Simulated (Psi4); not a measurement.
**USCAN/6-31G (sweep point 3) run of VO2 (SMILES [O]=[V]=[O])**

Aim: the vertical ionisation energy of VO2 at USCAN/6-31G (sweep point 3), from 2 runs. The job is set up through a Python script.

The calculation is run with Psi4 1.11.

## (1) Starting point

VO2 has 3 atoms, charge 0, and is taken as a doublet. SMILES: `[O]=[V]=[O]`. Geometry: a GFN2-xTB relaxation, a rough one for these elements and not checked as a minimum.

Bond lengths: V1–O2 1.526 Å, V1–O3 1.526 Å. Angles: O2–V1–O3 109.9°.

## (2) A single-point energy at USCAN/6-31G (sweep point 3)

calc.py

```python
import psi4

psi4.set_memory(1600000000)
psi4.set_num_threads(1)
psi4.core.set_output_file('o2v.out', False)

mol = psi4.geometry("""
0 2
V      0.004410    -0.005750    -0.584070
O      1.246790    -0.018680     0.301720
O     -1.251200     0.024430     0.282340
symmetry c1
""")

options = {'basis': '6-31G', 'reference': 'uks', 'puream': True, 'scf_type': 'pk', 'dft_radial_points': 99, 'dft_spherical_points': 590, 'maxiter': 150}
psi4.set_options(options)

e_tot, wfn = psi4.energy('scan', return_wfn=True)
print(f'total energy {e_tot:.8f} hartree = {e_tot * 27.211386:.5f} eV')
```

The run is started by

```console
python calc.py
```

o2v.out:

```text
[...]
  Running in c1 symmetry.
[...]
  Nuclear repulsion =  141.180859197251721
[...]
  Multiplicity = 2
[...]
  Nalpha       = 20
  Nbeta        = 19
[...]
    Number of basis functions: 45
[...]
   @UKS iter   1: -1094.03716152571042   -3.77174e-01   2.07121e-02 ADIIS/DIIS
[...]
   @UKS iter  12: -1094.37199693272805   -4.77939e-09   6.21975e-07 DIIS
[...]
   @S^2 Observed:                7.582542758E-01
[...]
    Orbital Energies [Eh]
    ---------------------
    Alpha Occupied:
       1A   -196.411995     2A    -22.138730     3A    -18.940279
       4A    -18.940262     5A    -18.621985     6A    -18.617432
       7A    -18.614246     8A     -2.606135     9A     -1.669737
      10A     -1.648268    11A     -1.635927    12A     -0.850120
      13A     -0.834605    14A     -0.349412    15A     -0.332287
      16A     -0.324005    17A     -0.311533    18A     -0.278476
      19A     -0.235433    20A     -0.154489
    Alpha Virtual:
      21A     -0.138919    22A     -0.083184    23A     -0.051670
      24A      0.014923    25A      0.020252    26A      0.021856
[...]
  @UKS Final Energy: -1094.37199693272805
   => Energetics <=
    Nuclear Repulsion Energy =            141.1808591972517206
    One-Electron Energy =               -1784.9028171887719054
    Two-Electron Energy =                 611.9896897031909475
    DFT Exchange-Correlation Energy =     -62.6397286443988861
    Empirical Dispersion Energy =           0.0000000000000000
    VV10 Nonlocal Energy =                  0.0000000000000000
    Total Energy =                      -1094.3719969327280523
[...]
 Multipole Moments:
 ------------------------------------------------------------------------------------
     Multipole            Electronic (a.u.)      Nuclear  (a.u.)        Total (a.u.)
 ------------------------------------------------------------------------------------
 L = 1.  Multiply by 2.5417464519 to convert [e a0] to [Debye]
 Dipole X            :         -0.0288213            0.0122269           -0.0165944
 Dipole Y            :         -3.7450625            1.5838667           -2.1611958
 Dipole Z            :          0.0000187            0.0000000            0.0000187
 Magnitude           :                                                    2.1612595
[...]
```

The script printed:

```text
total energy -1094.37199693 hartree = -29779.37884 eV
```

It took 10 s on 1 thread of Intel Xeon Platinum 8488C (Sapphire Rapids), shared host; peak memory 0.7 GiB.

## (3) The singlet cation, same level

calc.py

```python
import psi4

psi4.set_memory(1600000000)
psi4.set_num_threads(1)
psi4.core.set_output_file('run.log', False)

mol = psi4.geometry("""
1 1
V      0.004410    -0.005750    -0.584070
O      1.246790    -0.018680     0.301720
O     -1.251200     0.024430     0.282340
symmetry c1
""")

psi4.set_options({
    'puream': True,
    'scf_type': 'pk',
    'dft_radial_points': 99,
    'dft_spherical_points': 590,
})

e = psi4.energy('scan/6-31G')
print(f'total energy {e:.8f} hartree = {e * 27.211386:.5f} eV')
```

The run is started by

```console
python calc.py
```

run.log:

```text
[...]
  Running in c1 symmetry.
[...]
  Nuclear repulsion =  141.180859197251721
[...]
  Multiplicity = 1
[...]
  Nalpha       = 19
  Nbeta        = 19
[...]
    Number of basis functions: 45
[...]
   @RKS iter   1: -1093.65583457963180    4.15290e-03   2.43594e-02 ADIIS/DIIS
[...]
   @RKS iter  11: -1094.07807372590287   -1.17798e-08   1.37967e-07 DIIS
[...]
    Orbital Energies [Eh]
    ---------------------
    Doubly Occupied:
       1A   -196.805668     2A    -22.526467     3A    -19.284052
       4A    -19.284038     5A    -19.008447     6A    -19.005406
       7A    -19.003285     8A     -2.959141     9A     -2.012371
      10A     -1.999627    11A     -1.981966    12A     -1.176679
      13A     -1.161108    14A     -0.667473    15A     -0.651215
      16A     -0.644077    17A     -0.621551    18A     -0.603087
      19A     -0.547981
[...]
  @RKS Final Energy: -1094.07807372590287
   => Energetics <=
    Nuclear Repulsion Energy =            141.1808591972517206
    One-Electron Energy =               -1771.3935233034458179
    Two-Electron Energy =                 598.3187010559126975
    DFT Exchange-Correlation Energy =     -62.1841106756215325
    Empirical Dispersion Energy =           0.0000000000000000
    VV10 Nonlocal Energy =                  0.0000000000000000
    Total Energy =                      -1094.0780737259028683
[...]
 Multipole Moments:
 ------------------------------------------------------------------------------------
     Multipole            Electronic (a.u.)      Nuclear  (a.u.)        Total (a.u.)
 ------------------------------------------------------------------------------------
 L = 1.  Multiply by 2.5417464519 to convert [e a0] to [Debye]
 Dipole X            :         -0.0275623            0.0122269           -0.0153354
 Dipole Y            :         -3.5762081            1.5838667           -1.9923414
 Dipole Z            :         -0.0000000            0.0000000           -0.0000000
 Magnitude           :                                                    1.9924004
[...]
```

Standard output:

```text
total energy -1094.07807373 hartree = -29771.38078 eV
```

Wall time 6.9 s (1 thread of Intel Xeon Platinum 8488C (Sapphire Rapids), shared host); peak memory 0.7 GiB.

## (4) What came out

At USCAN/6-31G (sweep point 3):

```
                                          quantity           value
                         doublet VO2: total energy  -1094.37200 Eh
                        doublet VO2: dipole moment          5.49 D
   doublet VO2: HOMO energy (highest over α and β)        -4.20 eV
    doublet VO2: LUMO energy (lowest over α and β)        -3.78 eV
                                 doublet VO2: ⟨S²⟩           0.758
                      singlet cation: total energy  -1094.07807 Eh
                       singlet cation: HOMO energy       -14.91 eV
                       singlet cation: LUMO energy       -11.97 eV
                     singlet cation: HOMO–LUMO gap         2.94 eV
vertical ionisation energy (to the singlet cation)        7.998 eV
```

**Reading.** Removing an electron at fixed nuclei costs 8.00 eV (772 kJ/mol). Only the singlet of the ionised species was computed; a triplet could lie lower.
